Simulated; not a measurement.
# 40-atom supercell of perovskite SrTiO3 with displaced atoms

Aim: forces and frontier levels of a cell whose atoms are off their sites, by PBEsol, HSE06 and r²SCAN.

Program: an electronic-structure code, PAW, plane waves. These are calculated values, not measurements.

### Step 1. Starting point

40 atoms (8 Sr, 8 Ti, 24 O); a = 7.783 Å, b = 7.783 Å, c = 7.783 Å, α = 90.00°, β = 90.00°, γ = 90.00°. All atoms were shaken off their sites by about 0.08 Å along each axis.

Steps to follow: (2) PBEsol single point at the single k point (¼, ¼, ¼), on 7 threads of Arm Neoverse-V2; (3) HSE06 single point at the single k point (¼, ¼, ¼), on 7 threads of Arm Neoverse-V2; (4) r²SCAN single point at the single k point (¼, ¼, ¼), on 7 threads of Arm Neoverse-V2.

### Step 2. Single point with PBEsol

in.yaml reads:

```yaml
crystal:
  lattice:
    - [7.782821, 0.000000, 0.000000]
    - [0.000000, 7.782821, 0.000000]
    - [0.000000, 0.000000, 7.782821]
  atoms:
    - { symbol: Sr, position: [0.022101, 0.984567, 0.994049] }
    - { symbol: Sr, position: [0.994318, 0.988404, 0.498428] }
    - { symbol: Sr, position: [0.985735, 0.490373, 0.008056] }
    - { symbol: Sr, position: [0.005805, 0.491549, 0.515418] }
    - { symbol: Sr, position: [0.492216, 0.976403, 0.015186] }
    - { symbol: Sr, position: [0.509185, 0.995328, 0.490014] }
    - { symbol: Sr, position: [0.510557, 0.498472, 0.989430] }
    - { symbol: Sr, position: [0.502665, 0.504407, 0.485034] }
    - { symbol: Ti, position: [0.238702, 0.254934, 0.243596] }
    - { symbol: Ti, position: [0.243536, 0.266853, 0.745101] }
    - { symbol: Ti, position: [0.243932, 0.754397, 0.242467] }
    - { symbol: Ti, position: [0.258911, 0.759994, 0.747276] }
    - { symbol: Ti, position: [0.739658, 0.238670, 0.252245] }
    - { symbol: Ti, position: [0.755040, 0.241013, 0.751003] }
    - { symbol: Ti, position: [0.747926, 0.753431, 0.257028] }
    - { symbol: Ti, position: [0.750073, 0.740921, 0.740368] }
    - { symbol: O, position: [0.233965, 0.234785, 0.001447] }
    - { symbol: O, position: [0.248261, 0.247658, 0.503147] }
    - { symbol: O, position: [0.265613, 0.745670, 0.990980] }
    - { symbol: O, position: [0.276651, 0.748595, 0.512358] }
    - { symbol: O, position: [0.750344, 0.259308, 0.992815] }
    - { symbol: O, position: [0.740665, 0.252797, 0.490999] }
    - { symbol: O, position: [0.747299, 0.746600, 0.984289] }
    - { symbol: O, position: [0.752471, 0.759552, 0.501449] }
    - { symbol: O, position: [0.020384, 0.237875, 0.246358] }
    - { symbol: O, position: [0.998248, 0.254449, 0.749855] }
    - { symbol: O, position: [0.008178, 0.758848, 0.242440] }
    - { symbol: O, position: [0.006490, 0.763853, 0.744002] }
    - { symbol: O, position: [0.514240, 0.254198, 0.251710] }
    - { symbol: O, position: [0.487841, 0.238297, 0.748586] }
    - { symbol: O, position: [0.494661, 0.743779, 0.247405] }
    - { symbol: O, position: [0.498278, 0.738050, 0.759405] }
    - { symbol: O, position: [0.242578, 0.984127, 0.258858] }
    - { symbol: O, position: [0.261359, 0.004863, 0.740916] }
    - { symbol: O, position: [0.254543, 0.521148, 0.245074] }
    - { symbol: O, position: [0.270089, 0.512118, 0.756380] }
    - { symbol: O, position: [0.752641, 0.006226, 0.237512] }
    - { symbol: O, position: [0.773272, 0.994461, 0.752744] }
    - { symbol: O, position: [0.753106, 0.477445, 0.264578] }
    - { symbol: O, position: [0.742103, 0.494834, 0.744354] }
  symmetry: { detect: false }
kpoints:
  mp_grid: { grid: [1, 1, 1], shift: [0.25, 0.25, 0.25] }
hamiltonian:
  xc: pbesol
scf:
  occupations: { method: fermi_dirac, width: 0.01 }
output:
  forces: true
  eigenvalues: true
  stress: true
  populations: true
  eigenstates: { kpoints: [[0.25, 0.25, 0.25]], e_range: [-6.0, 6.0], localisation: true }
```

Command:

```bash
dft run in.yaml --threads 7 --pin off --max-ram 26600MiB --runs-dir r --events-out ev --progress --plain
```

The log of the run:

```text
Pseudopotentials: kind: paw
Functional definition: PBEsol
  exchange = pbesol_x
  correlation = pbesol_c
Crystal: 40 atoms, lattice volume = 471.423 Å³
Basis set: ecut = 420 eV, 9171 PW (Γ), exchange–correlation on 108×108×108 points (8 copies of the dense FFT grid, shifted against one another)
Bands: 200, of which v1, the nominal top of the filled ones, is band 160 counted from 1 (159 counted from 0)
Symmetry: 1 space group operations
k-points: 1
Non-local potential: Sr, projectors of the file, l = 0: 3, l = 1: 2, l = 2: 2
Non-local potential: Ti, projectors of the file, l = 0: 3, l = 1: 2, l = 2: 3, l = 3: 1
Non-local potential: O, projectors of the file, l = 0: 2, l = 1: 2, l = 2: 1
PAW form: soft (Blöchl's): semilocal exchange-correlation on the pseudo side does not see the compensation charge
PAW frozen core: Sr, regenerated for the run's functional, and the local potential with it (the file was generated under x = pbe(κ = 0.804, μ = 0.2195149727645171), c = pbe(β = 0.06672455060314922))
PAW frozen core: Ti, regenerated for the run's functional, and the local potential with it (the file was generated under x = pbe(κ = 0.804, μ = 0.2195149727645171), c = pbe(β = 0.06672455060314922))
PAW frozen core: O, regenerated for the run's functional, and the local potential with it (the file was generated under x = pbe(κ = 0.804, μ = 0.2195149727645171), c = pbe(β = 0.06672455060314922))
PAW one-centre angular grid: Sr, 110 points (default); XC on 64 Gauss nodes
PAW one-centre angular grid: Ti, 590 points (default); XC on 64 Gauss nodes
PAW one-centre angular grid: O, 110 points (default); XC on 64 Gauss nodes
Initial density: superposition of atomic densities (neutral atoms: chi_scale 0, normalization atom), corrected by the library's trained network
Initial wavefunctions: pseudopotential atomic-orbital guess
Functional: x = pbesol(κ = 0.804, μ = 0.12345679012345678), c = pbesol(β = 0.046)
SCF iter   1: F=—  HF=-61254.378162 eV  |F-HF|=—  |Δ(HF+E_count)|=         —  Δρ=1.70e-2  dr2=1.15e0  ethr=1.77e-3  ⟨swp⟩=7.0  Hψ=903  notcnv=0  defer=10
preconditioner: auto → Resta (q_TF=auto, 2.558 Å⁻¹)  ε∞=5.7  [insulator: Δε(μ)=1.880 eV  Ē_g=12.186 eV  σ=0.010 eV  W_gap=1.00  n_scr=146 (ndim 8)  ℏωp=26.5 eV  f_vac=0.001  D(μ)=0.00/eV (n_scr^D=0)  ε∞_Penn≈5.7]
SCF iter   2: F=—  HF=-61254.133613 eV  |F-HF|=—  |Δ(HF+E_count)|=   2.45e-1  Δρ=4.31e-3  dr2=9.79e-2  ethr=3.59e-4  ⟨swp⟩=2.0  Hψ=308  notcnv=0  defer=34
SCF iter   3: F=—  HF=-61254.117933 eV  |F-HF|=—  |Δ(HF+E_count)|=   1.57e-2  Δρ=1.29e-3  dr2=8.28e-3  ethr=3.06e-5  ⟨swp⟩=2.0  Hψ=244  notcnv=0  defer=34
SCF iter   4: F=—  HF=-61254.116979 eV  |F-HF|=—  |Δ(HF+E_count)|=   9.54e-4  Δρ=1.64e-4  dr2=1.44e-4  ethr=2.59e-6  ⟨swp⟩=2.0  Hψ=244  notcnv=0  defer=34
SCF iter   5: F=—  HF=-61254.117027 eV  |F-HF|=—  |Δ(HF+E_count)|=   4.82e-5  Δρ=4.57e-5  dr2=1.31e-5  ethr=4.51e-8  ⟨swp⟩=2.0  Hψ=283  notcnv=0  defer=34
SCF iter   6: F=—  HF=-61254.118003 eV  |F-HF|=—  |Δ(HF+E_count)|=   9.76e-4  Δρ=1.79e-5  dr2=1.59e-6  ethr=4.10e-9  ⟨swp⟩=2.0  Hψ=326  notcnv=0  defer=34
SCF iter   7: F=—  HF=-61254.118003 eV  |F-HF|=—  |Δ(HF+E_count)|=   1.10e-7  Δρ=5.38e-6  dr2=1.58e-7  ethr=4.97e-10  ⟨swp⟩=2.0  Hψ=239  notcnv=0  defer=34
SCF iter   8: F=-61254.118003 eV  HF=-61254.118003 eV  |F-HF|=2.52e-9  |Δ(HF+E_count)|=   2.09e-8  Δρ=1.69e-6  dr2=7.68e-9  ethr=3.13e-11  ⟨swp⟩=15.0  Hψ=1089  notcnv=0
SCF 1 converged in 8 iterations: F = -61254.118003 eV  dr2 = 7.68e-9
NSCF: frozen V_eff on 1 k-points
SCF converged after 8 iterations
Free energy (F): -61254.118003 eV
Harris-Foulkes:  -61254.118003 eV  (|F-HF|=2.52e-9)
Internal energy: -61254.118003 eV  (E = F + TS)
E sigma→0 (E₀):  -61254.118003 eV
Fermi energy:    11.133213 eV
--- Per-component energies (eV) ---
  E_band       = -1612.254343
  E_kinetic    = 8386.279673
  E_local      = -19190.256868  (includes V_loc(G=0)·N_el)
  E_nonlocal   = 2816.815308
  E_hartree    = 6727.507881
  E_xc         = -3931.144398
  E_vxc        = -4556.056706  (∫ρ·V_xc dr)
  E_paw        = -32973.424652  (= ΣΔE_a)
  E_vpaw       = -2524.109297  (= ΣTr[D̂ρ^β])
  E_aug_tail   = 0.059759  (compensation charges beyond the density's cutoff)
  E_ewald      = -23092.991470
  E_core_change = 3.036764  (= ΣΔE_core)
  E_smearing   = -0.000000  (= −TS)
  E_closure    = -0.000000  (closes the sum)
  Σ components = -61254.118003   (vs F -61254.118003, Δ=0.00e0)
--- Forces (eV/Å), atoms counted from 1 ---
  atom   1  Sr    -0.82317630     0.37696109    -0.44780853
  atom   2  Sr     0.93381086     0.52657541     0.42195753
  atom   3  Sr     0.26530037     0.34337784    -0.21802478
  atom   4  Sr    -0.09610983     0.25889312    -0.52604708
  atom   5  Sr     0.34954326     0.90518008    -1.31755402
  atom   6  Sr    -1.19889246     0.55827830     1.04773535
  atom   7  Sr    -0.40587987    -0.09327970    -0.01801907
  atom   8  Sr    -0.38668135    -0.48133605     0.56804140
  atom   9  Ti     2.10682478    -0.09354151     0.36476846
  atom  10  Ti     2.39876765    -1.29807997     0.21361970
  atom  11  Ti     0.95274295    -1.09719223     0.41421240
  atom  12  Ti    -0.43373239     0.61353255    -0.57308827
  atom  13  Ti     0.94644261     1.77821693    -0.63602763
  atom  14  Ti    -1.67498679    -0.67006379     0.22830225
  atom  15  Ti    -0.09700436    -1.12012393    -1.88571316
  atom  16  Ti    -0.04356263     0.42515747     2.45481315
  atom  17  O      0.71630204     0.59942563     0.23213073
  atom  18  O     -0.21469842     0.79576198    -1.10010216
  atom  19  O     -0.74595505     0.77631583     1.88049458
  atom  20  O     -0.76515531    -0.14809148    -2.12701894
  atom  21  O      0.23050322    -0.19830957     0.25364005
  atom  22  O      0.85755852    -1.05946190     1.66951894
  atom  23  O      0.34574839    -0.37454173     2.50679529
  atom  24  O     -0.13568297    -0.10967154    -2.13577709
  atom  25  O     -3.00300770     0.40123782     0.47360639
  atom  26  O     -0.07331704     0.47538617    -0.33281155
  atom  27  O     -2.84632569    -0.49403579     0.40124636
  atom  28  O     -0.55836307    -1.25802002    -0.17145206
  atom  29  O     -2.93806248    -0.55887307    -0.41697695
  atom  30  O      1.55802410     0.40477522     0.21048880
  atom  31  O      3.05712552     0.55499710     0.15146644
  atom  32  O      2.44984308     0.87060306    -0.57066938
  atom  33  O      0.96684485     2.97157566    -0.26112390
  atom  34  O     -0.67681937    -0.16289287     0.49684184
  atom  35  O     -0.46235931    -3.90468049     0.22616892
  atom  36  O     -1.29122260    -2.40933309    -0.17698873
  atom  37  O      0.05909936    -3.23727753     0.34692436
  atom  38  O     -0.91783624     0.81058292    -0.47746464
  atom  39  O      0.89938127     3.87523712    -0.63648825
  atom  40  O      0.69497770     0.44673872    -0.53360941
  max |Σ_I F_I| component: 9.28e-6 eV/Å
--- Stress (GPa, compression-positive) ---
        4.544078      -0.614902      -0.600512
       -0.614902       4.168155      -1.019906
       -0.600512      -1.019906       3.020920
  P = ⅓ Tr σ = 3.9111 GPa (39.111 kbar)
--- Band table (eV) ---
  k-point 0: bands = ["-46.8775", "-46.1041", "-46.0324", "-46.0251", "-45.7976", "-45.7211", "-45.7144", "-45.3647", "-23.2838", "-23.2340", "-23.2274", "-22.8999", "-22.7694", "-22.7229", "-22.6165", "-22.5751", "-22.5594", "-22.5278", "-22.4886", "-22.4700", "-22.4494", "-22.4451", "-22.4361", "-22.4174", "-22.3998", "-22.3787", "-22.3414", "-22.3199", "-22.2893", "-22.2766", "-22.2703", "-22.2582", "-22.2321", "-22.2083", "-22.1743", "-22.1413", "-22.0789", "-21.9064", "-21.8592", "-21.8152", "-7.8311", "-7.6096", "-7.5206", "-7.3220", "-7.1933", "-7.1013", "-6.9533", "-6.7854", "-6.7145", "-6.6388", "-6.5434", "-6.4422", "-6.3841", "-6.3700", "-6.3128", "-6.2714", "-6.2460", "-6.1861", "-6.1086", "-6.0742", "-5.9935", "-5.9581", "-5.8556", "-5.5748", "-4.8780", "-4.8361", "-4.7789", "-4.7264", "-4.6860", "-4.6022", "-4.5736", "-4.5581", "-4.5157", "-4.4940", "-4.4247", "-4.3905", "-4.3680", "-4.3562", "-4.3101", "-4.2636", "-4.1905", "-4.1793", "-4.0802", "-4.0361", "-4.0127", "-3.9664", "-3.9456", "-3.8763", "5.2011", "5.4045", "5.4638", "5.4792", "5.5352", "5.6228", "5.6445", "5.7637", "5.8051", "5.9039", "5.9613", "6.0304", "6.0823", "6.1316", "6.1591", "6.2387", "6.3294", "6.3981", "6.4110", "6.4386", "6.4985", "6.5855", "6.6484", "6.7215", "6.7423", "6.7972", "6.8357", "6.8957", "6.9472", "6.9753", "7.0486", "7.0871", "7.1380", "7.1656", "7.2222", "7.2417", "7.3145", "7.3761", "7.4138", "7.7258", "7.8161", "7.9234", "7.9571", "8.0581", "8.2068", "8.3140", "8.3521", "8.4220", "8.4857", "8.5288", "8.5820", "8.6191", "8.6705", "8.6968", "8.7641", "8.8408", "8.8718", "8.9311", "8.9826", "8.9986", "9.0340", "9.1161", "9.1645", "9.2946", "9.3688", "9.4203", "9.4725", "9.6834", "9.7731", "9.8324", "9.9368", "10.1193", "12.1471", "12.2335", "12.2777", "12.6974", "12.7711", "12.7873", "13.3083", "13.3622", "13.5664", "13.6962", "13.7245", "13.7914", "13.8364", "13.8943", "13.9832", "14.0188", "14.0686", "14.1623", "14.1922", "14.2661", "14.3225", "14.4696", "14.5079", "14.5947", "14.6744", "14.7667", "15.1814", "15.3519", "15.4497", "15.8405", "15.9926", "16.0166", "16.0731", "16.1150", "16.6314", "16.7229", "16.8424", "16.9191", "17.1268", "17.1816"]
--- Löwdin populations: 40 sites ---
  site symbol       q [e]
     0     Sr      8.2710
     1     Sr      8.2736
     2     Sr      8.2773
     3     Sr      8.2774
     4     Sr      8.2734
     5     Sr      8.2738
     6     Sr      8.2756
     7     Sr      8.2740
     8     Ti     10.8606
     9     Ti     10.8452
    10     Ti     10.8854
    11     Ti     10.8767
    12     Ti     10.8853
    13     Ti     10.8344
    14     Ti     10.8345
    15     Ti     10.8517
    16      O      6.8485
    17      O      6.8473
    18      O      6.8705
    19      O      6.8679
    20      O      6.8563
    21      O      6.8524
    22      O      6.8741
    23      O      6.8055
    24      O      6.7387
    25      O      6.8283
    26      O      6.8346
    27      O      6.9068
    28      O      6.8093
    29      O      6.8470
    30      O      6.8630
    31      O      6.8234
    32      O      6.8427
    33      O      6.8632
    34      O      6.8383
    35      O      6.8367
    36      O      6.8077
    37      O      6.8407
    38      O      6.8842
    39      O      6.8599
  spilling = 0.008385 (of n_electrons = 320.000000)
```

It took 11 s on 7 threads of Arm Neoverse-V2, shared host; peak memory 1.1 GiB.

Spacing of the frontier levels at the single k point (¼, ¼, ¼): 2.03 eV (10.119 to 12.147 eV).

Frontier states and how far they spread:

| level (eV) | spin | filling | atoms sharing it | main element | its share | largest atom |
| --- | --- | --- | --- | --- | --- | --- |
| -0.44 | both | 2.00 | 9.0 | O | 0.95 | O23 (0.16) |
| -0.35 | both | 2.00 | 10.7 | O | 0.96 | O20 (0.16) |
| -0.29 | both | 2.00 | 7.4 | O | 0.96 | O30 (0.29) |
| -0.18 | both | 2.00 | 7.4 | O | 0.96 | O34 (0.25) |
| 0.00 | both | 2.00 | 6.7 | O | 0.96 | O30 (0.27) |
| 2.03 | both | 0.00 | 3.4 | Ti | 0.75 | Ti15 (0.52) |
| 2.11 | both | 0.00 | 3.5 | Ti | 0.74 | Ti15 (0.51) |
| 2.16 | both | 0.00 | 3.1 | Ti | 0.74 | Ti15 (0.55) |

Root-mean-square force by element: Sr 1.08, Ti 2.06, O 2.42 eV/Å; the largest is 4.03 eV/Å.

### Step 3. HSE06 single point

Edit in.yaml of step 2 so:

```diff
@@ -50,3 +50,3 @@
 hamiltonian:
-  xc: pbesol
+  xc: hse06
 scf:
@@ -56,3 +56,2 @@
   eigenvalues: true
-  stress: true
   populations: true
```

Command:

```bash
dft run in.yaml --threads 7 --pin off --max-ram 26600MiB --runs-dir r --events-out ev --progress --plain
```

From the report of the run (the log itself wasn't saved):

| item | value |
| --- | --- |
| plane waves | 9171 |
| k points | 1 |
| bands | 200 |
| electrons | 320 |
| SCF iterations | 19 |
| outer exchange loops | 2 |
| free energy (eV) | -62045.7162 |
| E at zero smearing (eV) | -62045.7162 |
| Fermi energy (eV) | 11.008 |
| largest force (eV/Å) | 4.251 on atom 39 |

Wall time 1.8 min (7 threads of Arm Neoverse-V2, shared host); peak memory 2.2 GiB.

Top filled level 9.280 eV, lowest empty level 12.736 eV: 3.46 eV apart at the single k point (¼, ¼, ¼).

The states next to the gap (eigenstates.tsv), from the top filled level:

```
level (eV)  spin  filling  atoms sharing it  main element  its share  largest atom
     -0.51  both     2.00               8.0             O       0.96    O22 (0.17)
     -0.39  both     2.00               9.2             O       0.96    O20 (0.18)
     -0.33  both     2.00               6.7             O       0.96    O30 (0.32)
     -0.20  both     2.00               6.9             O       0.96    O34 (0.27)
      0.00  both     2.00               6.2             O       0.96    O30 (0.28)
      3.46  both     0.00               3.0            Ti       0.77   Ti15 (0.56)
      3.55  both     0.00               3.0            Ti       0.76   Ti15 (0.56)
      3.59  both     0.00               2.8            Ti       0.76   Ti15 (0.58)
```

Root-mean-square force by element: Sr 1.20, Ti 2.17, O 2.54 eV/Å; the largest is 4.25 eV/Å.

Against PBEsol, the force components have a slope of 1.049 and differ by 0.110 eV/Å rms.

### Step 4. Single point with r²SCAN

Edit in.yaml of step 3 so:

```diff
@@ -50,3 +50,3 @@
 hamiltonian:
-  xc: hse06
+  xc: r2scan
 scf:
```

Command:

```bash
dft run in.yaml --threads 7 --pin off --max-ram 26600MiB --runs-dir r --events-out ev --progress --plain
```

Only the run's report was kept, not its log:

```
                   item             value
            plane waves             11981
               k points                 1
                  bands               200
              electrons               320
         SCF iterations                10
       free energy (eV)       -62193.5995
E at zero smearing (eV)       -62193.5995
      Fermi energy (eV)            11.131
   largest force (eV/Å)  4.289 on atom 39
```

It took 19 s on 7 threads of Arm Neoverse-V2, shared host; peak memory 1.8 GiB.

At the single k point (¼, ¼, ¼) the filled levels end at 9.970 eV and the empty ones begin at 12.291 eV, a spacing of 2.32 eV.

Frontier states and how far they spread:

| level (eV) | spin | filling | atoms sharing it | main element | its share | largest atom |
| --- | --- | --- | --- | --- | --- | --- |
| -0.47 | both | 2.00 | 8.1 | O | 0.96 | O22 (0.17) |
| -0.37 | both | 2.00 | 9.4 | O | 0.96 | O20 (0.18) |
| -0.31 | both | 2.00 | 6.7 | O | 0.96 | O30 (0.31) |
| -0.19 | both | 2.00 | 6.9 | O | 0.96 | O34 (0.27) |
| 0.00 | both | 2.00 | 6.2 | O | 0.96 | O30 (0.29) |
| 2.32 | both | 0.00 | 2.9 | Ti | 0.77 | Ti15 (0.57) |
| 2.41 | both | 0.00 | 3.0 | Ti | 0.77 | Ti15 (0.57) |
| 2.45 | both | 0.00 | 2.8 | Ti | 0.76 | Ti15 (0.59) |

Root-mean-square force by element: Sr 1.21, Ti 2.18, O 2.57 eV/Å; the largest is 4.29 eV/Å.

Against PBEsol, the force components have a slope of 1.063 and differ by 0.085 eV/Å rms.

### Step 5. Summary of results

| level | time | top filled to lowest empty (eV) | pressure (GPa) | force change (eV/Å rms) |
| --- | --- | --- | --- | --- |
| PBEsol | 11 s (7 CPU threads) | 2.03 | 3.91 | 0 |
| HSE06 | 1.8 min (7 CPU threads) | 3.46 | - | 0.110 |
| r²SCAN | 19 s (7 CPU threads) | 2.32 | - | 0.085 |

**In words.** At the same k points, PBEsol gives a spacing 1.43 eV smaller and r²SCAN gives a spacing 1.13 eV smaller than the 3.46 eV of HSE06. Exact exchange costs time: HSE06 ran about 9.7 times as long as PBEsol on the same kind of device. HSE06 forces are 5 % stiffer than those of PBEsol by the slope, and differ by 0.11 eV/Å rms. With one k point the spacing samples only the states that fold onto it, so it can exceed the gap over the zone.
